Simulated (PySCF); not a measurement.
# C5H7ClO: a tour of settings, part 2 of 2

PySCF 2.14.0. Atoms count from 0.

**4. Excited states and response: B97-2/def2-SVPD**

The job: settings as JSON, then the geometry in Å.

```
{"job": {"kind": "uv", "xc": "B97-2", "basis": "def2-SVPD", "nstates": 6, "ntriplets": 5, "tda": false}, "charge": 0, "multiplicity": 1}
C     -0.030922    -1.210260     0.675965
C     -0.240903     0.230225     0.235406
C     -1.407062     0.366473    -0.730479
Cl    -0.678565     1.191994     1.735564
C      1.002928     0.832659    -0.340185
C      2.200988     0.379522    -0.143328
O      3.275401    -0.041726    -0.014883
H      0.231479    -1.821049    -0.186238
H      0.770730    -1.276598     1.408233
H     -0.941172    -1.604493     1.121621
H     -2.312822    -0.036753    -0.284711
H     -1.579590     1.409887    -0.981449
H     -1.188265    -0.183639    -1.643637
H      0.897095     1.763285    -0.874045
```

Level: TDDFT B97-2/def2-SVPD, vertical, gas phase, core orbitals frozen in the response.

Log:

```text
coarse grid: 12480 points
cycle   1  E = -729.5827546613  dE =  8.735e-01  |g| = 7.019e-01  |ddm| = 7.013e+00
cycle   2  E = -729.3022643490  dE =  2.805e-01  |g| = 1.406e+00  |ddm| = 2.414e+00
cycle   3  E = -729.6741675905  dE = -3.719e-01  |g| = 2.575e-01  |ddm| = 1.487e+00
cycle   4  E = -729.6899409124  dE = -1.577e-02  |g| = 5.470e-02  |ddm| = 4.371e-01
cycle   5  E = -729.6905296889  dE = -5.888e-04  |g| = 2.553e-02  |ddm| = 1.570e-01
cycle   6  E = -729.6906869679  dE = -1.573e-04  |g| = 5.102e-03  |ddm| = 6.213e-02
cycle   7  E = -729.6906928789  dE = -5.911e-06  |g| = 1.688e-03  |ddm| = 1.464e-02
final grid: 116600 points
cycle   8  E = -729.7668976670  dE = -3.302e-05  |g| = 7.971e-03  |ddm| = 2.351e-01
cycle   9  E = -729.7668641091  dE =  3.356e-05  |g| = 1.514e-02  |ddm| = 2.930e-02
cycle  10  E = -729.7669099062  dE = -4.580e-05  |g| = 2.287e-03  |ddm| = 1.723e-02
cycle  11  E = -729.7669111120  dE = -1.206e-06  |g| = 3.451e-04  |ddm| = 4.509e-03
cycle  12  E = -729.7669111379  dE = -2.585e-08  |g| = 1.323e-04  |ddm| = 1.137e-03
cycle  13  E = -729.7669111424  dE = -4.536e-09  |g| = 3.719e-05  |ddm| = 4.616e-04
cycle  14  E = -729.7669111428  dE = -3.849e-10  |g| = 1.050e-05  |ddm| = 1.183e-04
converged SCF energy = -729.7669111428

Static polarisability (au): isotropic 77.502, principal 65.825 71.425 95.257

Singlet excitations
state   eV       nm        f      main configurations
  1   3.6779    337.1   0.00057   H->L 0.98
  2   5.8367    212.4   0.00045   H-1->L 0.99
  3   5.9666    207.8   0.00916   H-2->L 0.74, H->L+1 0.25
  4   6.1303    202.2   0.10660   H->L+1 0.65, H-2->L 0.24
  5   6.3985    193.8   0.02494   H->L+2 0.94
  6   6.9172    179.2   0.00124   H-1->L+1 0.97

Triplet excitations (Tamm-Dancoff, eV): 3.3556 5.0358 5.7625 5.8703 6.3332
```

Wall time 32 s (1 thread of Arm Neoverse V2, shared host); peak memory 0.83 GiB.

This run: HOMO -6.90 eV, LUMO -1.48 eV; lowest singlet 3.68 eV.

**5. Excited states and response: KT3/cc-pVDZ**

The job, as its differences from that of step 4:

```diff
@@ -1,2 +1,2 @@
-{"job": {"kind": "uv", "xc": "B97-2", "basis": "def2-SVPD", "nstates": 6, "ntriplets": 5, "tda": false}, "charge": 0, "multiplicity": 1}
+{"job": {"kind": "uv", "xc": "KT3", "basis": "cc-pVDZ", "nstates": 12, "ntriplets": 2, "tda": true, "scf": {"conv": 0.001, "max_cycle": 53}}, "charge": 0, "multiplicity": 1}
 C     -0.030922    -1.210260     0.675965
```

Level: TDA KT3/cc-pVDZ, vertical, gas phase, core orbitals frozen in the response.

Log:

```text
final grid: 116600 points
cycle   1  E = -737.2689854935  dE =  8.635e-01  |g| = 8.507e-01  |ddm| = 7.353e+00
cycle   2  E = -736.5460123072  dE =  7.230e-01  |g| = 2.036e+00  |ddm| = 3.885e+00
cycle   3  E = -737.3568573497  dE = -8.108e-01  |g| = 5.178e-01  |ddm| = 2.747e+00
cycle   4  E = -737.4245545177  dE = -6.770e-02  |g| = 1.305e-01  |ddm| = 8.981e-01
cycle   5  E = -737.4279969668  dE = -3.442e-03  |g| = 6.609e-02  |ddm| = 2.940e-01
cycle   6  E = -737.4291057719  dE = -1.109e-03  |g| = 1.516e-02  |ddm| = 1.127e-01
cycle   7  E = -737.4291579727  dE = -5.220e-05  |g| = 5.017e-03  |ddm| = 2.682e-02
converged SCF energy = -737.4291579727

Static polarisability (au): isotropic 66.617, principal 55.483 59.952 84.417

Singlet excitations
state   eV       nm        f      main configurations
  1   3.6145    343.0   0.00176   H->L 1.00
  2   4.7558    260.7   0.00048   H-1->L 1.00
  3   4.9868    248.6   0.00107   H-2->L 0.96
  4   5.7634    215.1   0.11164   H->L+1 0.81
  5   6.6475    186.5   0.00465   H->L+2 0.57, H-1->L+1 0.41
  6   6.6521    186.4   0.00282   H-1->L+1 0.57, H->L+2 0.41
  7   6.8252    181.7   0.00297   H-2->L+1 0.89
  8   6.9070    179.5   0.00085   H-3->L 0.57, H-4->L 0.39
  9   6.9783    177.7   0.02135   H-4->L 0.54, H-3->L 0.26
 10   7.2696    170.6   0.00270   H-5->L 0.82, H->L+3 0.14
 11   7.7095    160.8   0.01548   H->L+4 0.69, H-6->L 0.15
 12   7.7519    159.9   0.01778   H-6->L 0.82, H->L+4 0.13

Triplet excitations (Tamm-Dancoff, eV): 3.2426 4.7179
```

Wall time 14 s (1 thread of Arm Neoverse V2, shared host); peak memory 0.49 GiB.

The run ended normally, but its values are not to be used for the molecule: the SCF threshold of 0.001 Eh is far too loose. Its HOMO lies at -5.68 eV, against -7.14 eV in step 3 (PBE0/def2-SVPD), a different level, so the two don't compare directly.

**6. NMR shieldings: HCTH407/pcSseg-1**

The job, as its differences from that of step 5:

```diff
@@ -1,2 +1,2 @@
-{"job": {"kind": "uv", "xc": "KT3", "basis": "cc-pVDZ", "nstates": 12, "ntriplets": 2, "tda": true, "scf": {"conv": 0.001, "max_cycle": 53}}, "charge": 0, "multiplicity": 1}
+{"job": {"kind": "nmr", "xc": "HCTH407", "basis": "pcSseg-1", "pop": false}, "charge": 0, "multiplicity": 1}
 C     -0.030922    -1.210260     0.675965
```

Method: GIAO HCTH407/pcSseg-1 NMR shielding, non-relativistic, gas phase.

Log:

```text
coarse grid: 12480 points
cycle   1  E = -729.9405046841  dE =  7.785e-01  |g| = 8.414e-01  |ddm| = 3.465e+00
cycle   2  E = -729.3453866199  dE =  5.951e-01  |g| = 1.919e+00  |ddm| = 2.067e+00
cycle   3  E = -730.0233234840  dE = -6.779e-01  |g| = 5.291e-01  |ddm| = 1.626e+00
cycle   4  E = -730.0891183578  dE = -6.579e-02  |g| = 1.227e-01  |ddm| = 5.010e-01
cycle   5  E = -730.0918074962  dE = -2.689e-03  |g| = 6.580e-02  |ddm| = 1.598e-01
cycle   6  E = -730.0928611621  dE = -1.054e-03  |g| = 1.487e-02  |ddm| = 6.642e-02
cycle   7  E = -730.0929099809  dE = -4.882e-05  |g| = 5.017e-03  |ddm| = 1.502e-02
cycle   8  E = -730.0929159674  dE = -5.987e-06  |g| = 1.487e-03  |ddm| = 6.181e-03
final grid: 116600 points
cycle   9  E = -730.1358393188  dE = -9.506e-05  |g| = 1.198e-02  |ddm| = 5.267e-02
cycle  10  E = -730.1356822736  dE =  1.570e-04  |g| = 2.945e-02  |ddm| = 3.030e-02
cycle  11  E = -730.1358593783  dE = -1.771e-04  |g| = 6.531e-03  |ddm| = 2.432e-02
cycle  12  E = -730.1358685249  dE = -9.147e-06  |g| = 9.338e-04  |ddm| = 5.365e-03
cycle  13  E = -730.1358686990  dE = -1.741e-07  |g| = 3.219e-04  |ddm| = 1.146e-03
cycle  14  E = -730.1358687242  dE = -2.524e-08  |g| = 7.480e-05  |ddm| = 4.124e-04
cycle  15  E = -730.1358687254  dE = -1.185e-09  |g| = 2.651e-05  |ddm| = 8.310e-05
cycle  16  E = -730.1358687256  dE = -1.526e-10  |g| = 1.067e-05  |ddm| = 3.272e-05
converged SCF energy = -730.1358687256

GIAO shielding tensors (ppm)
atom      isotropic    diamagn.    paramagn.     s11        s22        s33       span
  0 C      149.004     247.163     -98.159    127.328    138.973    180.712     53.384
  1 C      105.540     241.674    -136.135     71.674     90.952    153.993     82.319
  2 C      144.886     246.429    -101.542    123.399    131.904    179.356     55.957
  3 Cl     570.053    1148.506    -578.453    286.519    398.189   1025.452    738.933
  4 C      148.135     255.952    -107.817    117.835    145.523    181.046     63.211
  5 C      -13.158     260.397    -273.556    -86.764    -38.845     86.134    172.898
  6 O      -52.775     402.238    -455.013   -209.434    -90.296    141.405    350.839
  7 H       30.081      31.066      -0.985     26.700     27.343     36.198      9.498
  8 H       29.617      30.830      -1.213     26.703     27.872     34.276      7.573
  9 H       29.795      29.998      -0.202     26.579     28.013     34.794      8.215
 10 H       29.879      29.878       0.000     26.680     27.892     35.064      8.384
 11 H       29.773      29.770       0.003     26.776     27.937     34.605      7.830
 12 H       30.079      30.161      -0.082     26.503     27.471     36.262      9.759
 13 H       28.200      30.137      -1.936     24.456     26.614     33.531      9.075
```

Wall time 23 s (1 thread of Arm Neoverse V2, shared host); peak memory 0.63 GiB.

This run: δ C5 196.8, C1 78.1, C0 36.7, C4 35.5, H13 3.47, H7 1.80 ppm (means over like atoms).

**7. Comparing the runs: NMR shifts**

Shifts (ppm), means over like atoms, with basis size and wall time:

```
             run     C5    C1    C4    C0   H13    H7     O6  functions  time
   PBE0/pcSseg-1  204.1  73.8  37.2  37.1  3.61  1.81  405.5        161  22 s
HCTH407/pcSseg-1  196.8  78.1  35.5  36.7  3.47  1.80  386.9        161  23 s
```

**8. Run by run: electronic excitations**

Excitations and ground-state properties, with basis size and wall time:

```
            run  lowest singlet (eV)  brightest (eV)      f  gap (eV)  α (Å³)  μ (D)  functions  time
 PBE0/def2-SVPD                 3.66            6.21  0.071      5.73   11.51   2.31        206  33 s
B97-2/def2-SVPD                 3.68            6.13  0.107      5.42   11.48   2.33        206  32 s
```

**9. Results**

The summary covers parts 1 to 2.

```
                                                               quantity                                            value
13C shifts against TMS (PBE0/pcSseg-1, means over atoms taken as alike)                      204.1, 73.8, 37.2, 37.1 ppm
 1H shifts against TMS (PBE0/pcSseg-1, means over atoms taken as alike)                                   3.61, 1.81 ppm
                                35Cl shifts against HCl (PBE0/pcSseg-1)                                          357 ppm
                                 17O shifts against H2O (PBE0/pcSseg-1)                                        405.5 ppm
                                  surface potential, least and greatest                               -0.82 V and 1.30 V
                                        lowest singlet (PBE0/def2-SVPD)                      3.66 eV (338 nm), f = 0.000
                               brightest single state of those computed                      state 4, 6.21 eV, f = 0.071
                                                         lowest triplet                                          3.27 eV
                                               range of the shift of O6                               386.9 to 405.5 ppm
                                            range of the lowest singlet                                  3.66 to 3.68 eV
                                          property runs in this session  5, of which 0 failed and 1 gave unsound results
```

**Reading.** Single values in the summary come from the first run of each kind that ended normally (PBE0/pcSseg-1; PBE0/def2-SVPD), which need not be the best level. At PBE0/pcSseg-1: The largest span, 708 ppm, is at Cl3, where the paramagnetic term is -554 ppm. At PBE0/pcSseg-1, counted by nearest atom on the grid, the HOMO lies on C4 39 %; O6 21 %, the LUMO on C5 46 %; O6 26 %. The first singlet state (HOMO→LUMO 0.98) lies at 3.66 eV and is dark; of the 6 states computed, the strongest absorption comes from state 4 at 6.21 eV. The lowest triplet lies 0.39 eV below the lowest singlet (triplets in Tamm-Dancoff, singlets in full TDDFT). Among the atoms with a shift in every run: In ppm, O6 moves most: its shift spreads over 18.5 ppm, from 386.9 (HCTH407/pcSseg-1) to 405.5 (PBE0/pcSseg-1). The lowest singlet runs from 3.66 eV (PBE0/def2-SVPD) to 3.68 eV (B97-2/def2-SVPD), while the orbital gap spans 5.42 to 5.73 eV: the excitation energy moves far less from run to run than the orbital gap does. The lowest state need not be the same one in every run.
